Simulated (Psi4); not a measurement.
# BBrCl2 (bromodichloroborane) at revPBE/cc-pVDZ

Aim: the vertical singlet–triplet gap of BBrCl2 (bromodichloroborane) at revPBE/cc-pVDZ, from 2 runs. 

Program for the calculation: Psi4 1.11.

1 further run of the same task is left out (set aside as unsound or not needed).

## (1) The structure to begin with

BBrCl2: 4 atoms, total charge 0, spin state singlet. SMILES: `ClB(Cl)Br`. Geometry: relaxed at PBE0-D4/def2-TZVP.

Bond lengths: Cl1–B2 1.735 Å, B2–Cl3 1.735 Å, B2–Br4 1.901 Å. Angles: Cl1–B2–Cl3 120.1°, Cl1–B2–Br4 119.9°, Cl3–B2–Br4 119.9°.

## (2) The energy at revPBE/cc-pVDZ

Contents of bbrcl2.json:

```json
{
  "schema_name": "qcschema_input",
  "schema_version": 1,
  "molecule": {
    "schema_name": "qcschema_molecule",
    "schema_version": 2,
    "symbols": ["Cl", "B", "Cl", "Br"],
    "geometry": [1.10000958, 1.2585576, 2.85499823, 0.07029781, -0.07199857, 0.04176295, 0.83960532, -3.17322811, -0.69088387, -1.90503291, 1.87290756, -2.24423875],
    "molecular_charge": 0,
    "molecular_multiplicity": 1,
    "fix_symmetry": "c1"
  },
  "driver": "energy",
  "model": {
    "method": "revpbe",
    "basis": "cc-pVDZ"
  },
  "keywords": {
    "puream": true,
    "e_convergence": 1e-09,
    "d_convergence": 1e-08,
    "scf_type": "pk",
    "dft_radial_points": 99,
    "dft_spherical_points": 590,
    "scf_properties": ["LOWDIN_CHARGES", "MAYER_INDICES", "MULLIKEN_CHARGES"]
  }
}
```

Started as:

```
psi4 --qcschema bbrcl2.json -n 1 --memory 1600MB
```

stdout:

```text
[...]
  Running in c1 symmetry.
[...]
  Nuclear repulsion =  351.409228964059366
[...]
  Multiplicity = 1
[...]
  Nalpha       = 37
  Nbeta        = 37
[...]
    Number of basis functions: 77
[...]
   @RKS iter   1: -3518.92012302755893   -1.05555e+00   8.74766e-03 ADIIS/DIIS
[...]
   @RKS iter  11: -3519.10745016377814    2.72848e-12   3.88502e-09 DIIS
[...]
    Orbital Energies [Eh]
    ---------------------
    Doubly Occupied:
       1A   -481.071842     2A   -100.713342     3A   -100.713326
       4A    -61.858672     5A    -55.764109     6A    -55.762118
       7A    -55.761224     8A     -9.202962     9A     -9.202908
      10A     -8.444631    11A     -7.019120    12A     -7.019102
      13A     -7.013024    14A     -7.013006    15A     -7.010431
      16A     -7.010413    17A     -6.657829    18A     -6.317126
      19A     -6.309619    20A     -6.306697    21A     -2.514246
      22A     -2.512533    23A     -2.510437    24A     -2.504812
      25A     -2.504649    26A     -0.810966    27A     -0.772933
      28A     -0.730463    29A     -0.474747    30A     -0.407869
      31A     -0.395522    32A     -0.360063    33A     -0.306389
      34A     -0.302781    35A     -0.298448    36A     -0.283654
[...]
  @RKS Final Energy: -3519.10745016377814
   => Energetics <=
    Nuclear Repulsion Energy =            351.4092289640593663
    One-Electron Energy =               -5586.0041345438576172
    Two-Electron Energy =                1866.9966751179629227
    DFT Exchange-Correlation Energy =    -151.5092197019423850
    Empirical Dispersion Energy =           0.0000000000000000
    VV10 Nonlocal Energy =                  0.0000000000000000
    Total Energy =                      -3519.1074501637781395
[...]
 Multipole Moments:
 ------------------------------------------------------------------------------------
     Multipole            Electronic (a.u.)      Nuclear  (a.u.)        Total (a.u.)
 ------------------------------------------------------------------------------------
 L = 1.  Multiply by 2.5417464519 to convert [e a0] to [Debye]
 Dipole X            :         -4.4883544            4.4863051           -0.0020493
 Dipole Y            :          4.4188285           -4.4166878            0.0021408
 Dipole Z            :         -5.1929739            5.1907745           -0.0021993
 Magnitude           :                                                    0.0036904
[...]
  Mulliken Charges: (a.u.)
   Center  Symbol    Alpha    Beta     Spin     Total
       1    CL     8.50829  8.50829  0.00000 -0.01657
       2     B     2.47038  2.47038  0.00000  0.05925
       3    CL     8.50833  8.50833  0.00000 -0.01666
       4    BR    17.51300 17.51300  0.00000 -0.02601
   Total alpha = 37.00000, Total beta = 37.00000, Total charge =  0.00000
  Lowdin Charges: (a.u.)
   Center  Symbol    Alpha    Beta     Spin     Total
       1    CL     8.35331  8.35331  0.00000  0.29338
       2     B     2.92713  2.92713  0.00000 -0.85426
[...]
```

The result, in JSON:

```text
{
 "driver": "energy",
 "model": {
  "method": "revpbe",
  "basis": "cc-pVDZ"
 },
 "success": true,
 "return_result": -3519.107450163778,
 "properties": {
  "calcinfo_nbasis": 77,
  "calcinfo_nmo": 77,
  "calcinfo_nalpha": 37,
  "calcinfo_nbeta": 37,
  "calcinfo_natom": 4,
  "nuclear_repulsion_energy": 351.40922896405937,
  "return_energy": -3519.107450163778,
  "scf_one_electron_energy": -5586.004134543858,
  "scf_two_electron_energy": 1866.996675117963,
  "scf_xc_energy": -151.50921970194238,
  "scf_dipole_moment": [-0.002049280427732114, 0.0021407595524634004, -0.0021993180059345363],
  "scf_total_energy": -3519.107450163778,
  "scf_iterations": 11
 }
}
```

Run time: 24 s. Hardware: 1 thread of Intel Xeon Platinum 8488C (Sapphire Rapids), shared host; peak memory 0.93 GiB.

## (3) The triplet at the same level

Contents of calc.py:

```python
import psi4

psi4.set_memory('1600 MB')
psi4.set_num_threads(1)
psi4.core.set_output_file('run.log', False)

geom = psi4.geometry("""
0 3
Cl     1.10000958     1.25855760     2.85499823
B      0.07029781    -0.07199857     0.04176295
Cl     0.83960532    -3.17322811    -0.69088387
Br    -1.90503291     1.87290756    -2.24423875
units bohr
symmetry c1
""")

options = {'basis': 'cc-pVDZ', 'reference': 'uks', 'puream': True, 'e_convergence': 1e-09, 'd_convergence': 1e-08, 'scf_type': 'pk', 'dft_radial_points': 99, 'dft_spherical_points': 590, 'maxiter': 200}
psi4.set_options(options)

E = psi4.energy("revpbe", molecule=geom)
print(f'revpbe energy: {E:.10f} Eh')
```

Started as:

```
python calc.py
```

run.log:

```text
[...]
  Running in c1 symmetry.
[...]
  Nuclear repulsion =  351.409228964059366
[...]
  Multiplicity = 3
[...]
  Nalpha       = 38
  Nbeta        = 36
[...]
    Number of basis functions: 77
[...]
   @UKS iter   1: -3518.68915743463140   -8.24588e-01   9.36469e-03 DIIS/ADIIS
[...]
   @UKS iter  15: -3518.92865326554738   -1.36424e-11   9.22527e-09 DIIS
[...]
   @S^2 Observed:                2.003891134E+00
[...]
    Orbital Energies [Eh]
    ---------------------
    Alpha Occupied:
       1A   -481.104798     2A   -100.721472     3A   -100.721466
       4A    -61.890486     5A    -55.796319     6A    -55.794928
       7A    -55.792671     8A     -9.209033     9A     -9.208983
      10A     -8.476288    11A     -7.023468    12A     -7.023463
      13A     -7.023107    14A     -7.023102    15A     -7.016065
      16A     -7.016061    17A     -6.571270    18A     -6.347437
      19A     -6.344951    20A     -6.336265    21A     -2.546403
      22A     -2.546053    23A     -2.539639    24A     -2.537651
      25A     -2.536213    26A     -0.810424    27A     -0.774636
      28A     -0.754073    29A     -0.470876    30A     -0.403451
      31A     -0.400057    32A     -0.355151    33A     -0.322521
      34A     -0.318024    35A     -0.302265    36A     -0.296715
[...]
  @UKS Final Energy: -3518.92865326554738
   => Energetics <=
    Nuclear Repulsion Energy =            351.4092289640593663
    One-Electron Energy =               -5585.0324324465145764
    Two-Electron Energy =                1866.1927049947339583
    DFT Exchange-Correlation Energy =    -151.4981547778260165
    Empirical Dispersion Energy =           0.0000000000000000
    VV10 Nonlocal Energy =                  0.0000000000000000
    Total Energy =                      -3518.9286532655473820
[...]
 Multipole Moments:
 ------------------------------------------------------------------------------------
     Multipole            Electronic (a.u.)      Nuclear  (a.u.)        Total (a.u.)
 ------------------------------------------------------------------------------------
 L = 1.  Multiply by 2.5417464519 to convert [e a0] to [Debye]
 Dipole X            :         -4.6734749            4.4863051           -0.1871698
 Dipole Y            :          4.6011879           -4.4166878            0.1845001
 Dipole Z            :         -5.4076325            5.1907745           -0.2168579
 Magnitude           :                                                    0.3407348
[...]
```

The script printed:

```text
revpbe energy: -3518.9286532655 Eh
```

It took 29 s on 1 thread of Intel Xeon Platinum 8488C (Sapphire Rapids), shared host; peak memory 0.92 GiB.

## (4) Results

At revPBE/cc-pVDZ:

```
                                        quantity           value
                           singlet: total energy  -3519.10745 Eh
                          singlet: dipole moment          0.01 D
                            singlet: HOMO energy        -7.14 eV
                            singlet: LUMO energy        -2.41 eV
                          singlet: HOMO–LUMO gap         4.73 eV
                           triplet: total energy  -3518.92865 Eh
                          triplet: dipole moment          0.87 D
     triplet: HOMO energy (highest over α and β)        -2.31 eV
                                   triplet: ⟨S²⟩           2.004
vertical energy of the triplet above the singlet        4.865 eV
```

At this shape the triplet lies 4.87 eV (469 kJ/mol) above the singlet.
